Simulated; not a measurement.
# C2H9ClNPSi: molecular dynamics

Purpose: to follow the molecule's vibrations and see whether its bonds hold. The start is relaxed first. Runs: 74 steps of 0.25 fs at constant energy (fourth-order Milne integrator), with velocities drawn for 500 K; 119 steps of 0.5 fs at constant energy, with velocities drawn for 200 K. SMILES of the start: CNC[SiH](P)Cl.

Program: an electronic-structure code. Level of theory: RKS r2SCANh-D4/STO-3G. These are calculated values, not measurements.

## (1) The structure to begin with

Bond lengths: C1–N2 1.451 Å, N2–C3 1.489 Å, C3–Si4 1.797 Å, Si4–P5 2.211 Å, Si4–Cl6 2.054 Å, C1–H7 1.102 Å, C1–H8 1.108 Å, C1–H9 1.037 Å, N2–H10 1.046 Å, C3–H11 1.061 Å, C3–H12 1.149 Å, Si4–H13 1.589 Å, P5–H14 1.411 Å, P5–H15 1.415 Å. Angles (14 of 24 angles, heavy atoms first): C1–N2–C3 115.2°, N2–C3–Si4 117.7°, C3–Si4–P5 112.3°, C3–Si4–Cl6 113.0°, P5–Si4–Cl6 108.5°, C1–N2–H10 110.7°, C3–N2–H10 111.3°, N2–C1–H7 109.7°, N2–C1–H8 108.1°, N2–C1–H9 111.0°, N2–C3–H11 110.0°, N2–C3–H12 104.1°, Si4–C3–H11 112.5°, Si4–C3–H12 105.8°.

As a file:

```xyz
15

C     0.2473   -2.1395   -0.8036
N     1.0409   -1.0836   -0.2022
C     0.7567    0.2880   -0.7064
Si   -0.6544    1.1570   -0.0107
P    -0.6857    1.0734    2.1987
Cl   -0.7502    3.1256   -0.5899
H     0.3277   -2.0864   -1.9014
H    -0.8171   -1.9505   -0.5600
H     0.5137   -3.0668   -0.4226
H     0.9803   -1.1246    0.8409
H     0.7521    0.2904   -1.7675
H     1.6817    0.8966   -0.3981
H    -2.0356    0.5407   -0.4970
H     0.3396    2.0191    2.4128
H    -1.7189    2.0098    2.4364
```

## (2) Preparing the start

input.yaml

```yaml
crystal:
  periodic: [false, false, false]
  atoms:
    - { symbol: C, position_ang: [0.2473, -2.1395, -0.8036] }
    - { symbol: "N", position_ang: [1.0409, -1.0836, -0.2022] }
    - { symbol: C, position_ang: [0.7567, 0.288, -0.7064] }
    - { symbol: Si, position_ang: [-0.6544, 1.157, -0.0107] }
    - { symbol: P, position_ang: [-0.6857, 1.0734, 2.1987] }
    - { symbol: Cl, position_ang: [-0.7502, 3.1256, -0.5899] }
    - { symbol: H, position_ang: [0.3277, -2.0864, -1.9014] }
    - { symbol: H, position_ang: [-0.8171, -1.9505, -0.56] }
    - { symbol: H, position_ang: [0.5137, -3.0668, -0.4226] }
    - { symbol: H, position_ang: [0.9803, -1.1246, 0.8409] }
    - { symbol: H, position_ang: [0.7521, 0.2904, -1.7675] }
    - { symbol: H, position_ang: [1.6817, 0.8966, -0.3981] }
    - { symbol: H, position_ang: [-2.0356, 0.5407, -0.497] }
    - { symbol: H, position_ang: [0.3396, 2.0191, 2.4128] }
    - { symbol: H, position_ang: [-1.7189, 2.0098, 2.4364] }
basis:
  gaussian: { orbitals: STO-3G }
hamiltonian:
  xc: r2scanh
  dispersion: d4
relax:
  f_tol: 0.02
  max_steps: 40
output:
  orbitals: {}
```

Command:

```bash
$ dft run input.yaml --threads 1 --pin off --max-ram 2048MiB --backend cpu --events-out ev --progress --plain --runs-dir out
```

The program printed (excerpt; [...] marks lines left out):

```text
Warning: RAYON_NUM_THREADS=1 ignored (pool sized by the plan → 1); use --threads N
[...]
Functional definition: r2SCANh
[...]
705 factors; integrals over basis functions are off by at most 1.4e-5 eV
[...]
mean field -33019.61220564 eV, -1213.4483670602 hartree, gradient 6.6e-5 eV, S^2 0.000000; 0 other end points of the search recorded, 0 dependent functions left out
[...]
reference -33019.61221245 eV, -1213.4483673107 hartree; 37, 37 occupied and 14, 14 virtual orbitals, 705 factors
relax step   1: F+E_penalty+E_count = -33019.72926900 eV  Δ(F+E_penalty+E_count) = +0.000e0 eV  max|allowed force component| = 5.244e0 eV/Å  Δτ_max = 0.0000 Å  (21 SCF iters, accepted)
[...]
relax step   4: F+E_penalty+E_count = -33020.58577586 eV  Δ(F+E_penalty+E_count) = -3.110e-2 eV  max|allowed force component| = 2.281e-1 eV/Å  Δτ_max = 0.0588 Å  (24 SCF iters, accepted)
[...]
relax step   7: F+E_penalty+E_count = -33020.59859402 eV  Δ(F+E_penalty+E_count) = -3.234e-3 eV  max|allowed force component| = 1.327e-1 eV/Å  Δτ_max = 0.0963 Å  (23 SCF iters, accepted)
[...]
relax step  10: F+E_penalty+E_count = -33020.60447533 eV  Δ(F+E_penalty+E_count) = -1.299e-3 eV  max|allowed force component| = 1.341e-1 eV/Å  Δτ_max = 0.0611 Å  (23 SCF iters, accepted)
[...]
relax step  13: F+E_penalty+E_count = -33020.60866349 eV  Δ(F+E_penalty+E_count) = -4.350e-4 eV  max|allowed force component| = 3.220e-2 eV/Å  Δτ_max = 0.0311 Å  (25 SCF iters, accepted)
[...]
reference -33020.48969398 eV, -1213.4806141621 hartree; 37, 37 occupied and 14, 14 virtual orbitals, 706 factors
Total energy: -33020.60880399 eV, -1213.4849913742 hartree
Atom 0 at     0.123322    -1.999773    -0.576187 Å, force    -0.014814    -0.005024    -0.009184 eV/Å
Atom 1 at     1.253903    -1.037699    -0.319940 Å, force    -0.000344     0.007451    -0.003872 eV/Å
Atom 2 at     0.877459     0.341355    -0.815937 Å, force     0.002148     0.000470     0.001589 eV/Å
Atom 3 at    -0.684314     1.142013    -0.075107 Å, force     0.001446     0.006993     0.005512 eV/Å
Atom 4 at    -0.807320     0.726498     2.097501 Å, force    -0.001143    -0.006805    -0.004935 eV/Å
Atom 5 at    -0.564677     3.215636    -0.495254 Å, force    -0.000057    -0.007490    -0.000170 eV/Å
Atom 6 at    -0.035936    -2.071570    -1.662181 Å, force     0.001678     0.001603     0.016855 eV/Å
Atom 7 at    -0.835638    -1.715269    -0.101740 Å, force     0.005649    -0.003068    -0.006865 eV/Å
Atom 8 at     0.415135    -2.989772    -0.196436 Å, force     0.005455     0.007585    -0.000254 eV/Å
Atom 9 at     1.299132    -0.953919     0.734954 Å, force    -0.000042    -0.002910     0.000493 eV/Å
Atom 10 at     0.772876     0.274415    -1.909499 Å, force     0.000249     0.001284     0.009065 eV/Å
Atom 11 at     1.740261     0.996526    -0.618224 Å, force    -0.004802    -0.004370    -0.003486 eV/Å
Atom 12 at    -1.884573     0.691903    -0.747721 Å, force    -0.002489    -0.001460    -0.004454 eV/Å
Atom 13 at     0.165512     1.689027     2.418759 Å, force     0.007130     0.002958     0.005008 eV/Å
Atom 14 at    -1.857044     1.639830     2.296413 Å, force    -0.000066     0.002782    -0.005303 eV/Å
Dipole moment:    -0.227567    -0.409843     0.294406 e Å
```

Run time: 2 min. Hardware: 1 thread of AMD EPYC 7R43 (Zen 3), shared host; peak memory 0.23 GiB.

The steps of the relaxation:

| step | energy from step 1 (eV) | largest force component (eV/Å) |
| --- | --- | --- |
| 1 | 0.0000 | 5.2435 |
| 2 | -0.6860 | 1.3159 |
| 3 | -0.8254 | 0.6637 |
| 4 | -0.8565 | 0.2281 |
| 5 | -0.8643 | 0.0833 |
| 6 | -0.8661 | 0.0625 |
| 7 | -0.8693 | 0.1327 |
| 8 | -0.8719 | 0.1681 |
| 9 | -0.8739 | 0.1189 |
| 10 | -0.8752 | 0.1341 |
| 11 | -0.8780 | 0.0586 |
| 12 | -0.8790 | 0.0407 |
| 13 | -0.8794 | 0.0322 |
| 14 | -0.8795 | 0.0169 |

Step 1 is the start.

After: Bond lengths: C1–N2 1.506 Å, N2–C3 1.513 Å, C3–Si4 1.905 Å, Si4–P5 2.215 Å, Si4–Cl6 2.119 Å, C1–H7 1.100 Å, C1–H8 1.107 Å, C1–H9 1.100 Å, N2–H10 1.059 Å, C3–H11 1.101 Å, C3–H12 1.101 Å, Si4–H13 1.448 Å, P5–H14 1.406 Å, P5–H15 1.406 Å. Angles (14 of 24 angles, heavy atoms first): C1–N2–C3 109.9°, N2–C3–Si4 117.4°, C3–Si4–P5 110.4°, C3–Si4–Cl6 106.7°, P5–Si4–Cl6 112.4°, C1–N2–H10 104.6°, C3–N2–H10 105.4°, N2–C1–H7 108.6°, N2–C1–H8 114.4°, N2–C1–H9 108.5°, N2–C3–H11 107.1°, N2–C3–H12 106.8°, Si4–C3–H11 109.5°, Si4–C3–H12 108.8°.

## (3) Run 1

74 steps of 0.25 fs at constant energy (fourth-order milne integrator), with velocities drawn for 500 K, from the relaxed start. H is given a mass of 3.016 u.

input.yaml

```yaml
crystal:
  periodic: [false, false, false]
  atoms:
    - { symbol: C, position_ang: [0.123322, -1.999773, -0.576187] }
    - { symbol: "N", position_ang: [1.253903, -1.037699, -0.31994] }
    - { symbol: C, position_ang: [0.877459, 0.341355, -0.815937] }
    - { symbol: Si, position_ang: [-0.684314, 1.142013, -0.075107] }
    - { symbol: P, position_ang: [-0.80732, 0.726498, 2.097501] }
    - { symbol: Cl, position_ang: [-0.564677, 3.215636, -0.495254] }
    - { symbol: H, position_ang: [-0.035936, -2.07157, -1.662181] }
    - { symbol: H, position_ang: [-0.835638, -1.715269, -0.10174] }
    - { symbol: H, position_ang: [0.415135, -2.989772, -0.196436] }
    - { symbol: H, position_ang: [1.299132, -0.953919, 0.734954] }
    - { symbol: H, position_ang: [0.772876, 0.274415, -1.909499] }
    - { symbol: H, position_ang: [1.740261, 0.996526, -0.618224] }
    - { symbol: H, position_ang: [-1.884573, 0.691903, -0.747721] }
    - { symbol: H, position_ang: [0.165512, 1.689027, 2.418759] }
    - { symbol: H, position_ang: [-1.857044, 1.63983, 2.296413] }
basis:
  gaussian: { orbitals: STO-3G }
hamiltonian:
  xc: r2scanh
  dispersion: d4
md:
  timestep: 0.25
  n_steps: 74
  ensemble: nve_milne
  temperature: 500.0
  initial_velocities: maxwell_boltzmann
  seed: 564233
  masses: [{ species: H, mass: 3.016 }]
```

Command:

```bash
$ dft run input.yaml --threads 1 --pin off --max-ram 2048MiB --backend cpu --events-out ev --progress --plain --runs-dir out
```

The program printed (excerpt; [...] marks lines left out):

```text
Warning: RAYON_NUM_THREADS=1 ignored (pool sized by the plan → 1); use --threads N
[...]
[... 1 set-up line as earlier in the session ...]
[...]
707 factors; integrals over basis functions are off by at most 1.2e-5 eV
[...]
mean field -33020.48968133 eV, -1213.4806136972 hartree, gradient 7.7e-6 eV, S^2 0.000000; 0 other end points of the search recorded, 0 dependent functions left out
[...]
reference -33020.48968800 eV, -1213.4806139423 hartree; 37, 37 occupied and 14, 14 virtual orbitals, 707 factors
md step     0: t =     0.00 fs  T =   500.0 K  F+E_penalty+E_count = -33020.60879134 eV  E_kin = 0.840190 eV  conserved = -33019.76860135 eV  (22 SCF iters)
[...]
md step     9: t =     2.25 fs  T =   386.4 K  F+E_penalty+E_count = -33020.41784235 eV  E_kin = 0.649241 eV  conserved = -33019.76860094 eV  (19 SCF iters)
[...]
md step    18: t =     4.50 fs  T =   244.6 K  F+E_penalty+E_count = -33020.17961865 eV  E_kin = 0.411020 eV  conserved = -33019.76859912 eV  (19 SCF iters)
[...]
md step    27: t =     6.75 fs  T =   235.7 K  F+E_penalty+E_count = -33020.16468807 eV  E_kin = 0.396090 eV  conserved = -33019.76859815 eV  (20 SCF iters)
[...]
md step    34: t =     8.50 fs  T =   238.6 K  F+E_penalty+E_count = -33020.16962058 eV  E_kin = 0.401021 eV  conserved = -33019.76859979 eV  (20 SCF iters)
md step    35: t =     8.75 fs  T =   237.1 K  F+E_penalty+E_count = -33020.16705787 eV  E_kin = 0.398458 eV  conserved = -33019.76860017 eV  (20 SCF iters)
```

## (4) The log goes on: dynamics from the start

Output, continued (excerpt; [...] marks lines left out):

```text
md step    36: t =     9.00 fs  T =   235.3 K  F+E_penalty+E_count = -33020.16395269 eV  E_kin = 0.395355 eV  conserved = -33019.76859792 eV  (20 SCF iters)
[...]
md step    45: t =    11.25 fs  T =   226.7 K  F+E_penalty+E_count = -33020.14962247 eV  E_kin = 0.381024 eV  conserved = -33019.76859838 eV  (22 SCF iters)
[...]
md step    54: t =    13.50 fs  T =   269.4 K  F+E_penalty+E_count = -33020.22136791 eV  E_kin = 0.452768 eV  conserved = -33019.76860010 eV  (19 SCF iters)
[...]
md step    63: t =    15.75 fs  T =   295.2 K  F+E_penalty+E_count = -33020.26456606 eV  E_kin = 0.495965 eV  conserved = -33019.76860102 eV  (20 SCF iters)
[...]
md step    72: t =    18.00 fs  T =   250.2 K  F+E_penalty+E_count = -33020.18911525 eV  E_kin = 0.420514 eV  conserved = -33019.76860133 eV  (19 SCF iters)
[...]
Atom 5 at    -0.563854     3.185157    -0.454775 Å, force     0.372868     0.891571    -0.098886 eV/Å
Atom 6 at    -0.019829    -2.070520    -1.706243 Å, force    -0.024487     0.103167     0.647487 eV/Å
Atom 7 at    -0.798359    -1.873328    -0.068233 Å, force     0.118664     0.443077    -0.168257 eV/Å
Atom 8 at     0.508836    -3.052449    -0.290777 Å, force     0.001806     0.695148    -0.191021 eV/Å
Atom 9 at     1.268211    -0.956202     0.691567 Å, force     0.211119     0.634135     1.966141 eV/Å
Atom 10 at     0.704827     0.192134    -2.004930 Å, force     0.217483    -0.294021     0.980583 eV/Å
Atom 11 at     1.756001     0.942211    -0.819516 Å, force     0.903658     0.942384     0.286991 eV/Å
Atom 12 at    -1.953010     0.917227    -0.635926 Å, force    -0.257469    -0.774769    -0.373316 eV/Å
Atom 13 at     0.137714     1.722282     2.459866 Å, force    -0.098163     0.011157    -0.032633 eV/Å
Atom 14 at    -1.917714     1.766925     2.205011 Å, force     0.785347    -0.617929    -0.001726 eV/Å
Dipole moment:    -0.160196    -0.500441     0.239283 e Å
```

Wall time 9.1 min (1 thread of AMD EPYC 7R43 (Zen 3), shared host); peak memory 0.18 GiB.

## (5) The trajectory

The trajectory, every 3 steps (energies from step 0):

| time (fs) | T (K) | potential energy change (meV/atom) | total energy change (meV/atom) |
| --- | --- | --- | --- |
| 0.0 | 500 | 0.0 | 0.00 |
| 0.8 | 485 | 1.7 | 0.00 |
| 1.5 | 444 | 6.3 | 0.00 |
| 2.2 | 386 | 12.7 | 0.00 |
| 3.0 | 326 | 19.5 | 0.00 |
| 3.8 | 276 | 25.0 | 0.00 |
| 4.5 | 245 | 28.6 | 0.00 |
| 5.2 | 231 | 30.1 | 0.00 |
| 6.0 | 231 | 30.2 | 0.00 |
| 6.8 | 236 | 29.6 | 0.00 |
| 7.5 | 240 | 29.1 | 0.00 |
| 8.2 | 240 | 29.2 | 0.00 |
| 9.0 | 235 | 29.7 | 0.00 |
| 9.8 | 229 | 30.3 | 0.00 |
| 10.5 | 225 | 30.8 | 0.00 |
| 11.2 | 227 | 30.6 | 0.00 |
| 12.0 | 236 | 29.6 | 0.00 |
| 12.8 | 251 | 27.9 | 0.00 |
| 13.5 | 269 | 25.8 | 0.00 |
| 14.2 | 286 | 24.0 | 0.00 |
| 15.0 | 296 | 22.9 | 0.00 |
| 15.8 | 295 | 22.9 | 0.00 |
| 16.5 | 285 | 24.1 | 0.00 |
| 17.2 | 268 | 26.0 | 0.00 |
| 18.0 | 250 | 28.0 | 0.00 |
| 18.5 | 241 | 29.1 | 0.00 |

time (fs), T (K) and a bar:
```
      0.0        500 ##############################
      0.8        485 ############################
      1.5        444 ########################
      2.5        366 ###############
      3.2        308 #########
      4.0        264 ####
      4.8        238 #
      5.8        230 #
      6.5        234 #
      7.2        239 ##
      8.0        240 ##
      8.8        237 #
      9.8        229 
     10.5        225 
     11.2        227 
     12.0        236 #
     12.8        251 ###
     13.8        275 #####
     14.5        290 #######
     15.2        297 ########
     16.0        293 #######
     17.0        274 #####
     17.8        256 ###
     18.5        241 ##
```

## (6) Positions and forces

Extended XYZ, with forces in eV/Å:

```xyz
15
time_fs=2.8 T=346 dE=0.2593
C     0.130   -2.007   -0.570   -0.054   -0.744   -0.789
N     1.249   -1.063   -0.320    0.350    1.831   -2.093
C     0.886    0.371   -0.822   -0.837   -2.689   -0.904
Si   -0.679    1.139   -0.071   -0.342    0.218   -0.180
P    -0.820    0.741    2.102    1.621   -1.397   -0.242
Cl   -0.566    3.209   -0.489    0.062    0.174    0.017
H    -0.035   -2.057   -1.673    0.140   -0.082    0.587
H    -0.835   -1.710   -0.118   -0.023   -0.275    0.257
H     0.470   -3.017   -0.216   -0.609    0.734   -0.142
H     1.289   -0.918    0.684    0.121   -0.183    2.389
H     0.779    0.223   -1.919   -0.105    0.488    0.414
H     1.757    0.980   -0.667    0.812    0.723    0.316
H    -1.926    0.754   -0.734    0.431   -0.139    0.114
H     0.171    1.689    2.425   -0.145   -0.018   -0.006
H    -1.830    1.613    2.273   -1.423    1.361    0.263
15
time_fs=5.2 T=231 dE=0.4519
C     0.136   -2.018   -0.568   -0.289   -0.686   -1.020
N     1.246   -1.079   -0.327    0.886    2.888   -1.210
C     0.890    0.384   -0.831   -0.579   -3.422   -1.020
Si   -0.676    1.136   -0.067   -0.523    0.377   -0.314
P    -0.829    0.752    2.105    2.049   -1.847   -0.260
Cl   -0.566    3.202   -0.484    0.126    0.338    0.025
H    -0.031   -2.045   -1.671    0.145   -0.208    0.541
H    -0.835   -1.712   -0.127    0.059   -0.492    0.371
H     0.507   -3.028   -0.236   -0.885    0.793   -0.079
H     1.282   -0.889    0.681    0.093   -0.509    1.843
H     0.782    0.186   -1.920   -0.223    0.773    0.309
H     1.787    0.978   -0.705    0.426    0.544    0.352
H    -1.955    0.808   -0.719    0.678   -0.295    0.163
H     0.173    1.688    2.431   -0.216    0.014   -0.009
H    -1.832    1.615    2.256   -1.746    1.732    0.308
15
time_fs=8.0 T=240 dE=0.4363
C     0.140   -2.033   -0.571   -0.495    0.275   -0.686
N     1.248   -1.081   -0.341    1.208    3.236    1.336
C     0.892    0.380   -0.847    0.479   -2.626   -0.273
Si   -0.673    1.134   -0.064   -0.427    0.477   -0.389
P    -0.835    0.761    2.108    0.819   -0.999   -0.047
Cl   -0.567    3.196   -0.478    0.203    0.506    0.020
H    -0.024   -2.036   -1.659    0.006   -0.333   -0.122
H    -0.833   -1.724   -0.129    0.198   -0.631    0.368
H     0.529   -3.023   -0.260   -0.768    0.175    0.165
H     1.276   -0.870    0.716    0.022   -0.977   -0.467
H     0.780    0.162   -1.915   -0.357    0.772   -0.383
H     1.827    0.986   -0.739   -0.854   -0.234    0.249
H    -1.971    0.860   -0.698    0.674   -0.490    0.104
H     0.171    1.688    2.437   -0.182    0.109    0.000
H    -1.872    1.654    2.245   -0.526    0.738    0.126
15
time_fs=10.5 T=225 dE=0.4619
C     0.142   -2.046   -0.578   -0.249    1.395   -0.221
N     1.254   -1.070   -0.348    0.896    2.346    2.423
C     0.896    0.363   -0.863    0.872   -1.440    0.509
Si   -0.671    1.133   -0.062   -0.051    0.475   -0.373
P    -0.838    0.766    2.111   -0.597    0.038    0.134
Cl   -0.567    3.192   -0.472    0.271    0.640    0.002
H    -0.018   -2.035   -1.649   -0.156   -0.359   -0.793
H    -0.828   -1.749   -0.124    0.199   -0.569    0.325
H     0.533   -3.014   -0.279   -0.415   -0.564    0.403
H     1.271   -0.872    0.741    0.038   -0.961   -1.580
H     0.771    0.157   -1.919   -0.405    0.571   -0.937
H     1.848    0.990   -0.764   -1.549   -0.685    0.183
H    -1.972    0.897   -0.678    0.426   -0.661   -0.047
H     0.165    1.690    2.442   -0.095    0.199    0.010
H    -1.920    1.705    2.237    0.814   -0.424   -0.037
15
time_fs=13.2 T=263 dE=0.3978
C     0.143   -2.051   -0.587    0.553    1.745   -0.091
N     1.265   -1.046   -0.345    0.104    0.337    1.716
C     0.905    0.335   -0.878    0.141   -0.278    0.500
Si   -0.670    1.133   -0.060    0.505    0.364   -0.277
P    -0.843    0.772    2.114   -1.434    0.733    0.210
Cl   -0.567    3.188   -0.466    0.332    0.764   -0.027
H    -0.014   -2.043   -1.656   -0.229   -0.271   -0.824
H    -0.817   -1.788   -0.110    0.014   -0.270    0.278
H     0.528   -3.017   -0.290   -0.135   -0.711    0.419
H     1.267   -0.896    0.735    0.121   -0.449   -1.133
H     0.753    0.164   -1.942   -0.276    0.315   -0.608
H     1.836    0.980   -0.788   -1.275   -0.544    0.191
H    -1.964    0.923   -0.657    0.017   -0.801   -0.255
H     0.157    1.696    2.448   -0.031    0.226    0.009
H    -1.954    1.752    2.228    1.592   -1.160   -0.105
15
time_fs=15.8 T=295 dE=0.3442
C     0.147   -2.048   -0.596    1.260    0.953   -0.282
N     1.276   -1.023   -0.334   -0.622   -1.701   -0.328
C     0.913    0.309   -0.889   -1.331    0.468   -0.167
Si   -0.667    1.134   -0.060    0.858    0.172   -0.191
P    -0.850    0.779    2.118   -1.401    0.881    0.184
Cl   -0.566    3.186   -0.461    0.364    0.848   -0.060
H    -0.015   -2.055   -1.679   -0.164   -0.111   -0.141
H    -0.808   -1.830   -0.091   -0.099    0.095    0.161
H     0.520   -3.034   -0.292   -0.089   -0.068    0.155
H     1.265   -0.926    0.708    0.194    0.184    0.576
H     0.730    0.177   -1.976   -0.015    0.049    0.320
H     1.800    0.960   -0.806   -0.225    0.148    0.251
H    -1.956    0.929   -0.643   -0.264   -0.846   -0.386
H     0.148    1.707    2.454   -0.043    0.156   -0.009
H    -1.953    1.772    2.218    1.576   -1.228   -0.083
15
time_fs=18.5 T=241 dE=0.4360
C     0.158   -2.039   -0.607    1.197   -0.305   -0.254
N     1.285   -1.005   -0.325   -1.035   -3.217   -2.090
C     0.914    0.282   -0.903   -2.666    1.165   -0.553
Si   -0.662    1.136   -0.059    0.804   -0.119   -0.193
P    -0.861    0.788    2.122   -0.531    0.443    0.075
Cl   -0.564    3.185   -0.455    0.373    0.892   -0.099
H    -0.020   -2.071   -1.706   -0.025    0.103    0.647
H    -0.798   -1.873   -0.068    0.119    0.443   -0.168
H     0.509   -3.052   -0.291    0.002    0.695   -0.191
H     1.268   -0.956    0.692    0.211    0.634    1.966
H     0.705    0.192   -2.005    0.217   -0.294    0.981
H     1.756    0.942   -0.820    0.904    0.942    0.287
H    -1.953    0.917   -0.636   -0.258   -0.775   -0.373
H     0.138    1.722    2.460   -0.098    0.011   -0.033
H    -1.918    1.767    2.205    0.785   -0.618   -0.002
```

On run 1: The temperature starts at 500 K and averages 259 K in the second half, where it ranges from 225 to 297 K; a mean near half the start is what vibrations about a minimum give, since they share energy equally between motion and strain. The total energy strays from its start by at most 0.00 meV/atom, under 0.1 % of the mean kinetic energy, so a step of 0.25 fs is short enough over this time. No bond forms or breaks.

[end of part 1 of 2]
